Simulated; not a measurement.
# NbSi: which structure is lowest, part 2 of 4

2 trial structures of NbSi are relaxed, then compared.

DFT PBE, scalar-relativistic, plane waves, PAW. Earlier steps stand in the parts before.

## Step 3: Coarse relaxation (candidate A)

input.yaml

```yaml
crystal:
  lattice:
    - [4.5035860869, 0.0, 0.0]
    - [0.0, 2.9803143222, 0.0]
    - [0.0, 0.0, 4.59819924]
  atoms:
    - { symbol: Nb, position: [0.75, 0.0, 0.687] }
    - { symbol: Nb, position: [0.25, 0.0, 0.313] }
    - { symbol: Si, position: [0.75, 0.5, 0.188] }
    - { symbol: Si, position: [0.25, 0.5, 0.812] }
basis:
  ecutwfc: 420
kpoints:
  mp_grid: { grid: [4, 6, 4] }
hamiltonian:
  xc: pbe
scf:
  occupations: { method: gaussian, width: 0.1 }
  lower_state_search: "off"
output:
  forces: true
  stress: true
  eigenvalues: true
relax:
  adjacent_minimum: "off"
  f_tol: 0.04
  max_steps: 70
  cell: { stress_tol: 0.4 }
```

Started as:

```
dft run input.yaml --threads 1 --pin off --max-ram 2560MiB --backend cpu --events-out ev --progress --plain --runs-dir out
```

The log of the run:

```text
Warning: RAYON_NUM_THREADS=1 ignored (pool sized by the plan → 1); use --threads N
Engine: dft, aarch64-unknown-linux-gnu
Pseudopotentials: kind: paw
Pseudopotential: Nb, paw, valence charge 13, recommended cutoff 420 eV (normal), Nb.paw
Pseudopotential: Si, paw, valence charge 4, recommended cutoff 420 eV (normal), Si.paw
Functional definition: PBE
  parameter kappa = 0.804
  parameter beta = 0.06672455060314922
  exchange = pbe_x(kappa = kappa, mu = beta*pi^2/3)
  correlation = pbe_c(beta = beta)
Crystal: 4 atoms, lattice volume = 61.717 Å³
Basis set: ecut = 420 eV, 1201 PW (Γ), exchange–correlation on 64×40×64 points (8 copies of the dense FFT grid, shifted against one another)
Bands: 21, of which v1, the nominal top of the filled ones, is band 17 counted from 1 (16 counted from 0)
Symmetry: 8 space group operations
Space group: Pmma (ITA 51), of the structure as read, at distance tolerance 4.0e-5 Å
k-points: 36 of 96
Non-local potential: Nb, projectors of the file, l = 0: 3, l = 1: 2, l = 2: 2, l = 3: 1
Non-local potential: Si, projectors of the file, l = 0: 2, l = 1: 2, l = 2: 2
PAW form: soft (Blöchl's): semilocal exchange-correlation on the pseudo side does not see the compensation charge
PAW one-centre angular grid: Nb, 590 points (default); XC on 64 Gauss nodes
PAW one-centre angular grid: Si, 110 points (default); XC on 64 Gauss nodes
Initial density: superposition of atomic densities (neutral atoms: chi_scale 0, normalization atom), corrected by the library's trained network
Initial wavefunctions: pseudopotential atomic-orbital guess
Functional: x = pbe(κ = 0.804, μ = 0.2195149727645171), c = pbe(β = 0.06672455060314922)
SCF iter   1: F=—  HF=-10376.936353 eV  |F-HF|=—  |Δ(HF+E_count)|=         —  Δρ=4.59e-3  dr2=1.15e-2  ethr=1.77e-3  ⟨swp⟩=5.4  Hψ=3659  notcnv=0
preconditioner: auto → Kerker (q_TF=auto, 2.470 Å⁻¹)  [metal: Δε(μ)=0.016 eV  Ē_g=5.342 eV  σ=0.100 eV  W_gap=0.09  n_scr=10 (ndim 8)  ℏωp=20.1 eV  f_vac=0.000  D(μ)=3.37/eV (n_scr^D=38)]
SCF iter   2: F=—  HF=-10376.934822 eV  |F-HF|=—  |Δ(HF+E_count)|=   1.53e-3  Δρ=2.50e-3  dr2=3.21e-3  ethr=3.38e-5  ⟨swp⟩=1.0  Hψ=1044  notcnv=0
SCF iter   3: F=—  HF=-10376.934473 eV  |F-HF|=—  |Δ(HF+E_count)|=   3.49e-4  Δρ=3.97e-4  dr2=9.75e-5  ethr=9.46e-6  ⟨swp⟩=2.2  Hψ=1075  notcnv=0
SCF iter   4: F=—  HF=-10376.934482 eV  |F-HF|=—  |Δ(HF+E_count)|=   8.66e-6  Δρ=6.04e-5  dr2=1.98e-6  ethr=2.87e-7  ⟨swp⟩=2.2  Hψ=1064  notcnv=0
iter 5 did not close the SCF: its close was put off for the readings that it lacked (scf_convergence_deferred on its scf_iter line)
SCF iter   5: F=-10376.934482 eV  HF=-10376.934482 eV  |F-HF|=1.46e-8  |Δ(HF+E_count)|=   1.02e-7  Δρ=1.26e-5  dr2=7.04e-8  ethr=5.82e-9  ⟨swp⟩=2.5  Hψ=1207  notcnv=0
SCF iter   6: F=-10376.934482 eV  HF=-10376.934482 eV  |F-HF|=4.42e-10  |Δ(HF+E_count)|=   1.28e-9  Δρ=2.11e-6  dr2=1.55e-9  ethr=2.07e-10  ⟨swp⟩=2.8  Hψ=2824  notcnv=0
SCF 1 converged in 6 iterations: F = -10376.934482 eV  dr2 = 1.55e-9
relax step   1: F+E_penalty+E_count = -10376.93448171 eV  Δ(F+E_penalty+E_count) = +0.000e0 eV  max|allowed force component| = 1.106e0 eV/Å  Δτ_max = 0.0000 Å  P = +3.358 GPa  Ω = 61.717 Å³  (6 SCF iters, dr2 threshold 1.00e-7 eV, accepted)
Crystal: 4 atoms, lattice volume = 63.633 Å³
Basis set: ecut = 420 eV, 1229 PW (Γ), exchange–correlation on 64×40×64 points (8 copies of the dense FFT grid, shifted against one another)
Initial density: handed on by an earlier stage of this run
Initial wavefunctions: those handed on with the density
iter 1 solved again at ethr=1.17e-3 eV; its pass at ethr=3.10e-3 eV (dr2=3.96e-1 eV) is discarded
SCF iter   1: F=—  HF=-10377.229732 eV  |F-HF|=—  |Δ(HF+E_count)|=         —  Δρ=2.01e-2  dr2=3.98e-1  ethr=1.17e-3  ⟨swp⟩=1.0  Hψ=4971  notcnv=0
preconditioner: auto → Kerker (q_TF=auto, 2.458 Å⁻¹)  [metal: Δε(μ)=0.032 eV  Ē_g=5.273 eV  σ=0.100 eV  W_gap=0.18  n_scr=10 (ndim 8)  ℏωp=19.7 eV  f_vac=0.000  D(μ)=3.01/eV (n_scr^D=30)]
SCF iter   2: F=—  HF=-10377.172341 eV  |F-HF|=—  |Δ(HF+E_count)|=   5.74e-2  Δρ=1.15e-2  dr2=1.35e-1  ethr=1.17e-3  ⟨swp⟩=1.0  Hψ=756  notcnv=0
SCF iter   3: F=—  HF=-10377.143067 eV  |F-HF|=—  |Δ(HF+E_count)|=   2.93e-2  Δρ=1.22e-3  dr2=1.12e-3  ethr=3.97e-4  ⟨swp⟩=2.0  Hψ=1186  notcnv=0
SCF iter   4: F=—  HF=-10377.142882 eV  |F-HF|=—  |Δ(HF+E_count)|=   1.85e-4  Δρ=2.85e-4  dr2=4.07e-5  ethr=3.30e-6  ⟨swp⟩=2.1  Hψ=1145  notcnv=0
SCF iter   5: F=—  HF=-10377.142942 eV  |F-HF|=—  |Δ(HF+E_count)|=   5.97e-5  Δρ=4.16e-5  dr2=8.56e-7  ethr=1.20e-7  ⟨swp⟩=2.2  Hψ=1083  notcnv=0
SCF iter   6: F=-10377.142941 eV  HF=-10377.142941 eV  |F-HF|=7.09e-9  |Δ(HF+E_count)|=   1.04e-7  Δρ=6.88e-6  dr2=2.48e-8  ethr=1.18e-9  ⟨swp⟩=5.4  Hψ=3157  notcnv=0
SCF 2 converged in 6 iterations: F = -10377.142941 eV  dr2 = 2.48e-8
relax step   2: F+E_penalty+E_count = -10377.14294141 eV  Δ(F+E_penalty+E_count) = -2.085e-1 eV  max|allowed force component| = 5.989e-1 eV/Å  Δτ_max = 0.1535 Å  P = -2.459 GPa  Ω = 63.633 Å³  energy of the carried Pulay correction = -3.650e-4 eV  (6 SCF iters, dr2 threshold 4.00e-7 eV, accepted)
Crystal: 4 atoms, lattice volume = 62.644 Å³
Basis set: ecut = 420 eV, 1217 PW (Γ), exchange–correlation on 64×40×64 points (8 copies of the dense FFT grid, shifted against one another)
iter 1 solved again at ethr=4.24e-5 eV; its pass at ethr=3.10e-3 eV (dr2=1.44e-2 eV) is discarded
SCF iter   1: F=—  HF=-10377.189704 eV  |F-HF|=—  |Δ(HF+E_count)|=         —  Δρ=2.77e-3  dr2=1.45e-2  ethr=4.24e-5  ⟨swp⟩=1.1  Hψ=4172  notcnv=0
preconditioner: auto → none  [insulator: Δε(μ)=0.119 eV  Ē_g=5.288 eV  σ=0.100 eV  W_gap=0.60  n_scr=10 (ndim 8)  ℏωp=19.9 eV  f_vac=0.000  D(μ)=2.52/eV (n_scr^D=20)  ε∞_Penn≈15.2]
SCF iter   2: F=—  HF=-10377.187690 eV  |F-HF|=—  |Δ(HF+E_count)|=   2.01e-3  Δρ=1.79e-3  dr2=6.56e-3  ethr=4.24e-5  ⟨swp⟩=2.1  Hψ=1217  notcnv=0
SCF iter   3: F=—  HF=-10377.186085 eV  |F-HF|=—  |Δ(HF+E_count)|=   1.60e-3  Δρ=6.77e-4  dr2=1.82e-4  ethr=1.93e-5  ⟨swp⟩=2.0  Hψ=1047  notcnv=0
SCF iter   4: F=—  HF=-10377.186095 eV  |F-HF|=—  |Δ(HF+E_count)|=   9.59e-6  Δρ=1.17e-4  dr2=4.95e-6  ethr=5.37e-7  ⟨swp⟩=2.1  Hψ=1274  notcnv=0
iter 5 did not close the SCF: its close was put off for the readings that it lacked (scf_convergence_deferred on its scf_iter line)
SCF iter   5: F=-10377.186095 eV  HF=-10377.186095 eV  |F-HF|=2.16e-8  |Δ(HF+E_count)|=   1.15e-7  Δρ=2.14e-5  dr2=1.34e-7  ethr=1.46e-8  ⟨swp⟩=2.6  Hψ=1203  notcnv=0
SCF iter   6: F=-10377.186095 eV  HF=-10377.186095 eV  |F-HF|=1.43e-9  |Δ(HF+E_count)|=   1.97e-8  Δρ=6.72e-6  dr2=9.05e-9  ethr=3.94e-10  ⟨swp⟩=2.0  Hψ=2561  notcnv=0
SCF 3 converged in 6 iterations: F = -10377.186095 eV  dr2 = 9.05e-9
relax step   3: F+E_penalty+E_count = -10377.18609518 eV  Δ(F+E_penalty+E_count) = -4.315e-2 eV  max|allowed force component| = 2.796e-1 eV/Å  Δτ_max = 0.0363 Å  P = -0.079 GPa  Ω = 62.644 Å³  energy of the carried Pulay correction = -1.779e-4 eV  (6 SCF iters, dr2 threshold 4.00e-7 eV, accepted)
Crystal: 4 atoms, lattice volume = 62.519 Å³
iter 1 solved again at ethr=3.18e-5 eV; its pass at ethr=3.10e-3 eV (dr2=1.08e-2 eV) is discarded
SCF iter   1: F=—  HF=-10377.199054 eV  |F-HF|=—  |Δ(HF+E_count)|=         —  Δρ=2.59e-3  dr2=1.14e-2  ethr=3.18e-5  ⟨swp⟩=1.8  Hψ=3703  notcnv=0
preconditioner: auto → Kerker (q_TF=auto, 2.465 Å⁻¹)  [metal: Δε(μ)=0.075 eV  Ē_g=5.290 eV  σ=0.100 eV  W_gap=0.40  n_scr=10 (ndim 8)  ℏωp=19.9 eV  f_vac=0.000  D(μ)=2.48/eV (n_scr^D=20)]
SCF iter   2: F=—  HF=-10377.197316 eV  |F-HF|=—  |Δ(HF+E_count)|=   1.74e-3  Δρ=1.60e-3  dr2=4.40e-3  ethr=3.18e-5  ⟨swp⟩=1.0  Hψ=756  notcnv=0
SCF iter   3: F=—  HF=-10377.196293 eV  |F-HF|=—  |Δ(HF+E_count)|=   1.02e-3  Δρ=1.66e-4  dr2=1.64e-5  ethr=1.30e-5  ⟨swp⟩=2.0  Hψ=1035  notcnv=0
SCF iter   4: F=—  HF=-10377.196319 eV  |F-HF|=—  |Δ(HF+E_count)|=   2.60e-5  Δρ=4.78e-5  dr2=1.81e-6  ethr=4.82e-8  ⟨swp⟩=2.0  Hψ=1282  notcnv=0
SCF iter   5: F=-10377.196319 eV  HF=-10377.196319 eV  |F-HF|=6.10e-8  |Δ(HF+E_count)|=   2.87e-7  Δρ=7.64e-6  dr2=8.70e-8  ethr=1.18e-9  ⟨swp⟩=6.0  Hψ=3335  notcnv=0
SCF 4 converged in 5 iterations: F = -10377.196319 eV  dr2 = 8.70e-8
relax step   4: F+E_penalty+E_count = -10377.19631882 eV  Δ(F+E_penalty+E_count) = -1.022e-2 eV  max|allowed force component| = 5.346e-2 eV/Å  Δτ_max = 0.0336 Å  P = +0.241 GPa  Ω = 62.519 Å³  energy of the carried Pulay correction = -1.540e-4 eV  (5 SCF iters, dr2 threshold 4.00e-7 eV, accepted)
Crystal: 4 atoms, lattice volume = 63.117 Å³
Basis set: ecut = 420 eV, 1225 PW (Γ), exchange–correlation on 64×40×64 points (8 copies of the dense FFT grid, shifted against one another)
iter 1 solved again at ethr=1.18e-4 eV; its pass at ethr=3.10e-3 eV (dr2=4.01e-2 eV) is discarded
SCF iter   1: F=—  HF=-10377.204265 eV  |F-HF|=—  |Δ(HF+E_count)|=         —  Δρ=1.03e-2  dr2=4.02e-2  ethr=1.18e-4  ⟨swp⟩=1.0  Hψ=4235  notcnv=0
preconditioner: auto → Kerker (q_TF=auto, 2.461 Å⁻¹)  [metal: Δε(μ)=0.011 eV  Ē_g=5.256 eV  σ=0.100 eV  W_gap=0.06  n_scr=10 (ndim 8)  ℏωp=19.8 eV  f_vac=0.000  D(μ)=3.57/eV (n_scr^D=38)]
SCF iter   2: F=—  HF=-10377.200619 eV  |F-HF|=—  |Δ(HF+E_count)|=   3.65e-3  Δρ=6.30e-3  dr2=1.61e-2  ethr=1.18e-4  ⟨swp⟩=1.0  Hψ=756  notcnv=0
SCF iter   3: F=—  HF=-10377.198035 eV  |F-HF|=—  |Δ(HF+E_count)|=   2.58e-3  Δρ=4.29e-4  dr2=4.80e-5  ethr=4.73e-5  ⟨swp⟩=2.2  Hψ=1231  notcnv=0
SCF iter   4: F=—  HF=-10377.198079 eV  |F-HF|=—  |Δ(HF+E_count)|=   4.36e-5  Δρ=6.23e-5  dr2=1.61e-6  ethr=1.41e-7  ⟨swp⟩=2.6  Hψ=1368  notcnv=0
iter 5 did not close the SCF: its close was put off for the readings that it lacked (scf_convergence_deferred on its scf_iter line)
SCF iter   5: F=-10377.198079 eV  HF=-10377.198079 eV  |F-HF|=6.83e-9  |Δ(HF+E_count)|=   5.11e-8  Δρ=8.64e-6  dr2=3.51e-8  ethr=4.74e-9  ⟨swp⟩=2.1  Hψ=1042  notcnv=0
SCF iter   6: F=-10377.198079 eV  HF=-10377.198079 eV  |F-HF|=1.84e-10  |Δ(HF+E_count)|=   3.51e-9  Δρ=1.04e-6  dr2=5.98e-10  ethr=1.03e-10  ⟨swp⟩=2.0  Hψ=2349  notcnv=0
SCF 5 converged in 6 iterations: F = -10377.198079 eV  dr2 = 5.98e-10
relax step   5: F+E_penalty+E_count = -10377.19807904 eV  Δ(F+E_penalty+E_count) = -1.760e-3 eV  max|allowed force component| = 4.058e-2 eV/Å  Δτ_max = 0.1022 Å  P = -1.312 GPa  Ω = 63.117 Å³  energy of the carried Pulay correction = -2.678e-4 eV  (6 SCF iters, dr2 threshold 4.00e-7 eV, accepted)
Crystal: 4 atoms, lattice volume = 62.738 Å³
Basis set: ecut = 420 eV, 1221 PW (Γ), exchange–correlation on 64×40×64 points (8 copies of the dense FFT grid, shifted against one another)
iter 1 solved again at ethr=6.34e-6 eV; its pass at ethr=3.10e-3 eV (dr2=2.16e-3 eV) is discarded
SCF iter   1: F=—  HF=-10377.205058 eV  |F-HF|=—  |Δ(HF+E_count)|=         —  Δρ=1.63e-3  dr2=2.42e-3  ethr=6.34e-6  ⟨swp⟩=2.0  Hψ=4124  notcnv=0
preconditioner: auto → Kerker (q_TF=auto, 2.463 Å⁻¹)  [metal: Δε(μ)=0.004 eV  Ē_g=5.262 eV  σ=0.100 eV  W_gap=0.02  n_scr=10 (ndim 8)  ℏωp=19.9 eV  f_vac=0.000  D(μ)=3.39/eV (n_scr^D=38)]
SCF iter   2: F=—  HF=-10377.204548 eV  |F-HF|=—  |Δ(HF+E_count)|=   5.10e-4  Δρ=8.99e-4  dr2=7.83e-4  ethr=6.34e-6  ⟨swp⟩=1.0  Hψ=757  notcnv=0
SCF iter   3: F=—  HF=-10377.204306 eV  |F-HF|=—  |Δ(HF+E_count)|=   2.43e-4  Δρ=1.18e-4  dr2=8.47e-6  ethr=2.30e-6  ⟨swp⟩=2.2  Hψ=1047  notcnv=0
SCF iter   4: F=—  HF=-10377.204336 eV  |F-HF|=—  |Δ(HF+E_count)|=   3.08e-5  Δρ=2.16e-5  dr2=1.34e-7  ethr=2.49e-8  ⟨swp⟩=2.2  Hψ=1194  notcnv=0
iter 5 did not close the SCF: its close was put off for the readings that it lacked (scf_convergence_deferred on its scf_iter line)
SCF iter   5: F=-10377.204336 eV  HF=-10377.204336 eV  |F-HF|=3.37e-10  |Δ(HF+E_count)|=   3.36e-8  Δρ=3.09e-6  dr2=3.93e-9  ethr=3.95e-10  ⟨swp⟩=2.2  Hψ=1249  notcnv=0
SCF iter   6: F=-10377.204336 eV  HF=-10377.204336 eV  |F-HF|=3.64e-11  |Δ(HF+E_count)|=  8.00e-11  Δρ=5.01e-7  dr2=1.27e-10  ethr=1.16e-11  ⟨swp⟩=1.1  Hψ=2290  notcnv=0
the search or the solves at the SCF's close seem to have found levels that the self-consistency loop had missed (the run counts 1). By its estimate they hold under 1e-12 electrons; where the run keeps them, the occupations were computed again with them
SCF 6 converged in 6 iterations: F = -10377.204336 eV  dr2 = 1.27e-10
relax step   6: F+E_penalty+E_count = -10377.20433636 eV  Δ(F+E_penalty+E_count) = -6.257e-3 eV  max|allowed force component| = 1.860e-2 eV/Å  Δτ_max = 0.0052 Å  P = -0.328 GPa  Ω = 62.738 Å³  energy of the carried Pulay correction = -1.959e-4 eV  (6 SCF iters, dr2 threshold 4.00e-7 eV, accepted)
Crystal: 4 atoms, lattice volume = 62.657 Å³
Basis set: ecut = 420 eV, 1241 PW (Γ), exchange–correlation on 64×40×64 points (8 copies of the dense FFT grid, shifted against one another)
iter 1 solved again at ethr=5.07e-6 eV; its pass at ethr=3.10e-3 eV (dr2=1.72e-3 eV) is discarded
SCF iter   1: F=—  HF=-10377.206900 eV  |F-HF|=—  |Δ(HF+E_count)|=         —  Δρ=1.66e-3  dr2=1.97e-3  ethr=5.07e-6  ⟨swp⟩=2.0  Hψ=4240  notcnv=0
preconditioner: auto → Kerker (q_TF=auto, 2.464 Å⁻¹)  [metal: Δε(μ)=0.008 eV  Ē_g=5.268 eV  σ=0.100 eV  W_gap=0.05  n_scr=10 (ndim 8)  ℏωp=19.9 eV  f_vac=0.000  D(μ)=3.36/eV (n_scr^D=38)]
SCF iter   2: F=—  HF=-10377.206503 eV  |F-HF|=—  |Δ(HF+E_count)|=   3.97e-4  Δρ=9.81e-4  dr2=6.96e-4  ethr=5.07e-6  ⟨swp⟩=1.0  Hψ=756  notcnv=0
SCF iter   3: F=—  HF=-10377.206287 eV  |F-HF|=—  |Δ(HF+E_count)|=   2.16e-4  Δρ=8.62e-5  dr2=3.41e-6  ethr=2.05e-6  ⟨swp⟩=2.5  Hψ=1070  notcnv=0
SCF iter   4: F=—  HF=-10377.206306 eV  |F-HF|=—  |Δ(HF+E_count)|=   1.99e-5  Δρ=1.45e-5  dr2=6.72e-8  ethr=1.00e-8  ⟨swp⟩=2.4  Hψ=1303  notcnv=0
iter 5 did not close the SCF: its close was put off for the readings that it lacked (scf_convergence_deferred on its scf_iter line)
SCF iter   5: F=-10377.206306 eV  HF=-10377.206306 eV  |F-HF|=2.24e-10  |Δ(HF+E_count)|=   8.76e-9  Δρ=1.71e-6  dr2=1.34e-9  ethr=1.98e-10  ⟨swp⟩=2.5  Hψ=1140  notcnv=0
SCF iter   6: F=-10377.206306 eV  HF=-10377.206306 eV  |F-HF|=2.18e-11  |Δ(HF+E_count)|=  1.04e-10  Δρ=3.37e-7  dr2=6.08e-11  ethr=3.95e-12  ⟨swp⟩=1.0  Hψ=2221  notcnv=0
SCF 7 converged in 6 iterations: F = -10377.206306 eV  dr2 = 6.08e-11
relax step   7: F+E_penalty+E_count = -10377.20630649 eV  Δ(F+E_penalty+E_count) = -1.970e-3 eV  max|allowed force component| = 8.331e-3 eV/Å  Δτ_max = 0.0085 Å  P = -0.129 GPa  Ω = 62.657 Å³  energy of the carried Pulay correction = -1.803e-4 eV  (6 SCF iters, dr2 threshold 4.00e-7 eV, accepted)
Initial wavefunctions: pseudopotential atomic-orbital guess (no wavefunctions were taken with the density)
iter 1 solved again at ethr=7.17e-9 eV; its pass at ethr=3.10e-3 eV (dr2=2.44e-6 eV) is discarded
SCF iter   1: F=—  HF=-10377.206629 eV  |F-HF|=—  |Δ(HF+E_count)|=         —  Δρ=7.73e-5  dr2=3.67e-7  ethr=7.17e-9  ⟨swp⟩=3.3  Hψ=5951  notcnv=0
preconditioner: auto → Kerker (q_TF=auto, 2.464 Å⁻¹)  [metal: Δε(μ)=0.010 eV  Ē_g=5.267 eV  σ=0.100 eV  W_gap=0.06  n_scr=10 (ndim 8)  ℏωp=19.9 eV  f_vac=0.000  D(μ)=3.37/eV (n_scr^D=38)]
SCF iter   2: F=—  HF=-10377.206647 eV  |F-HF|=—  |Δ(HF+E_count)|=   1.81e-5  Δρ=3.99e-5  dr2=9.22e-8  ethr=1.08e-9  ⟨swp⟩=2.1  Hψ=1077  notcnv=0
iter 3 did not close the SCF: its close was put off for the readings that it lacked (scf_convergence_deferred on its scf_iter line)
SCF iter   3: F=-10377.206648 eV  HF=-10377.206648 eV  |F-HF|=1.62e-9  |Δ(HF+E_count)|=   7.06e-7  Δρ=2.48e-6  dr2=6.56e-10  ethr=2.71e-10  ⟨swp⟩=2.1  Hψ=1275  notcnv=0
iter 4 did not close the SCF: its close was put off for the readings that it lacked (scf_convergence_deferred on its scf_iter line)
SCF iter   4: F=-10377.206648 eV  HF=-10377.206648 eV  |F-HF|=1.82e-11  |Δ(HF+E_count)|=   1.65e-9  Δρ=3.64e-7  dr2=2.31e-11  ethr=1.93e-12  ⟨swp⟩=2.0  Hψ=1309  notcnv=0
iter 5 did not close the SCF: its close was put off for the readings that it lacked (scf_convergence_deferred on its scf_iter line)
SCF iter   5: F=-10377.206648 eV  HF=-10377.206648 eV  |F-HF|=5.46e-12  |Δ(HF+E_count)|=  2.18e-11  Δρ=5.77e-8  dr2=1.19e-12  ethr=1.00e-12  ⟨swp⟩=1.0  Hψ=756  notcnv=0
iter 6 did not close the SCF: its close was put off for the readings that it lacked (scf_convergence_deferred on its scf_iter line)
SCF iter   6: F=-10377.206648 eV  HF=-10377.206648 eV  |F-HF|=0.00e0  |Δ(HF+E_count)|=  3.64e-12  Δρ=9.97e-9  dr2=4.56e-14  ethr=1.00e-12  ⟨swp⟩=1.0  Hψ=756  notcnv=0
SCF iter   7: F=-10377.206648 eV  HF=-10377.206648 eV  |F-HF|=0.00e0  |Δ(HF+E_count)|=    0.00e0  Δρ=1.50e-9  dr2=9.77e-16  ethr=1.00e-12  ⟨swp⟩=1.0  Hψ=1656  notcnv=0
SCF 8 converged in 7 iterations: F = -10377.206648 eV  dr2 = 9.77e-16
relax step   8: F+E_penalty+E_count = -10377.20664818 eV  Δ(F+E_penalty+E_count) = -3.417e-4 eV  max|allowed force component| = 8.179e-3 eV/Å  Δτ_max = 0.0000 Å  P = -0.124 GPa  Ω = 62.657 Å³  stress off target by 2.37e-1 GPa  SCF on the basis re-selected at this cell (its energy is not comparable with the rows above)  (7 SCF iters)
basis re-selected at this cell: Δ(F+E_penalty+E_count) = -3.417e-4 eV, ΔP = +0.005 GPa vs the last step (what re-selecting the basis moved, of the pressure what is left beyond the Pulay correction that the steps carried, after the strain that the cell walked since its last selection, with what the two solves' SCF thresholds leave and, on support functions, any second-order correction that the steps lacked; it is no measure of the basis error at this ecutwfc). This SCF's stress stands 2.37e-1 GPa from its target on what of the cell is left free (relax.cell.stress_tol is 4.00e-1 GPa) and its largest allowed force component is 8.18e-3 eV/Å (relax.f_tol is 4.00e-2 eV/Å): within both
SCF converged after 7 iterations
Free energy (F): -10377.206648 eV
Harris-Foulkes:  -10377.206648 eV  (|F-HF|=0.00e0)
Internal energy: -10377.189807 eV  (E = F + TS)
E sigma→0 (E₀):  -10377.198228 eV
Entropy (-TS):   -0.016841 eV (-4.210 meV/atom)
Fermi energy:    15.392631 eV
--- Per-component energies (eV) ---
  E_band       = -135.029856
  E_kinetic    = 874.550218
  E_local      = -1714.604244  (includes V_loc(G=0)·N_el)
  E_nonlocal   = 290.960682
  E_hartree    = 578.562015
  E_xc         = -464.332767
  E_vxc        = -523.373305  (∫ρ·V_xc dr)
  E_paw        = -7172.097087  (= ΣΔE_a)
  E_vpaw       = -219.687266  (= ΣTr[D̂ρ^β])
  E_aug_tail   = 0.000028  (compensation charges beyond the density's cutoff)
  E_ewald      = -2770.228652
  E_smearing   = -0.016841  (= −TS)
  E_closure    = 0.000000  (closes the sum)
  Σ components = -10377.206648   (vs F -10377.206648, Δ=0.00e0)
--- Forces (eV/Å), atoms counted from 1 ---
  atom   1  Nb     0.00000000     0.00000000     0.00807056
  atom   2  Nb     0.00000000     0.00000000    -0.00807056
  atom   3  Si     0.00000000     0.00000000    -0.00817851
  atom   4  Si     0.00000000     0.00000000     0.00817851
  max |Σ_I F_I| component: 1.73e-18 eV/Å
--- Stress (GPa, compression-positive) ---
       -0.131898       0.000000       0.000000
        0.000000      -0.003758       0.000000
        0.000000       0.000000      -0.237271
  P = ⅓ Tr σ = -0.1243 GPa (-1.243 kbar)
--- Band table (eV; the first three rows and the last of 36) ---
  k-point 0: bands = ["-39.3835", "-39.3408", "-15.6406", "-15.6390", "-15.3887", "-15.3824", "-15.0209", "-14.9775", "4.1026", "6.5667", "11.9090", "12.0672", "12.5721", "12.5852", "12.7190", "16.6174", "16.6630", "16.7112", "16.8018", "16.8114", "18.0824"]
  k-point 1: bands = ["-39.3776", "-39.3464", "-15.6099", "-15.6060", "-15.4318", "-15.4182", "-15.0149", "-14.9834", "4.5787", "6.5467", "10.9779", "11.8677", "12.4652", "12.4816", "13.5274", "14.4823", "16.6811", "16.9809", "17.0803", "17.3583", "17.9116"]
  k-point 2: bands = ["-39.3675", "-39.3563", "-15.5437", "-15.5434", "-15.5123", "-15.4816", "-15.0040", "-14.9942", "5.5969", "5.8876", "11.2273", "11.3448", "11.8238", "12.3952", "13.6654", "13.8739", "16.6742", "16.8084", "17.3494", "17.5021", "17.6344"]
  k-point 35: bands = ["-39.2604", "-39.2604", "-15.8989", "-15.8989", "-15.5485", "-15.5485", "-15.2552", "-15.2552", "7.6421", "7.6421", "11.8736", "11.8736", "13.0850", "13.0850", "13.3281", "13.3281", "14.7655", "14.7655", "15.3603", "15.3603", "19.2126"]
--- Relaxed structure (7 steps of the walk, 7 accepted, 1 SCFs on fresh bases) ---
  F+E_penalty+E_count = -10377.20664818 eV   max|allowed force component| = 8.179e-3 eV/Å   (the final SCF, on the basis selected at the relaxed cell)
  cell:  # Å, volume = 62.6567 Å³
    - [4.6755422869843875, 0.0, 0.0]
    - [0.0, 2.8743635960851437, 0.0]
    - [0.0, 0.0, 4.662228924883063]
  atoms:
    - { symbol: Nb, position: [0.75, 0.0, 0.7387880892169782] }
    - { symbol: Nb, position: [0.24999999999999997, 0.0, 0.2612119107830216] }
    - { symbol: Si, position: [0.75, 0.49999999999999994, 0.23442571245942226] }
    - { symbol: Si, position: [0.24999999999999997, 0.49999999999999994, 0.7655742875405778] }
```

Wall time 20 s (1 thread of Arm Neoverse V2, shared host); peak memory 0.34 GiB.

Relaxation path:

| step | E - E(step 1) (eV/cell) | largest force component (eV/Å) | pressure (GPa) | volume (Å³) |
| --- | --- | --- | --- | --- |
| 1 | 0.0000 | 1.1062 | 3.36 | 61.72 |
| 2 | -0.2085 | 0.5989 | -2.46 | 63.63 |
| 3 | -0.2516 | 0.2796 | -0.08 | 62.64 |
| 4 | -0.2618 | 0.0535 | 0.24 | 62.52 |
| 5 | -0.2636 | 0.0406 | -1.31 | 63.12 |
| 6 | -0.2699 | 0.0186 | -0.33 | 62.74 |
| 7 | -0.2718 | 0.0083 | -0.13 | 62.66 |
| 8 | -0.2722 | 0.0082 | -0.12 | 62.66 |

Step 1 is the start. Step 8 repeats the geometry before it on a plane-wave basis chosen anew for that cell, so its energy need not be comparable with the rows above.

|  | before | after | change |
| --- | --- | --- | --- |
| a (Å) | 4.504 | 4.676 | +3.8 % |
| b (Å) | 2.980 | 2.874 | -3.6 % |
| c (Å) | 4.598 | 4.662 | +1.4 % |
| volume (Å³/atom) | 15.43 | 15.66 | +1.5 % |
| shortest distance (Å) | 2.736 | 2.721 | -0.5 % |
| space group (0.01 Å) | Pmma | Pmma | same |

Forces and stress were held to the start's 8 operations: a distortion of lower symmetry was not tested.

(Part 2 of 4 ends here.)
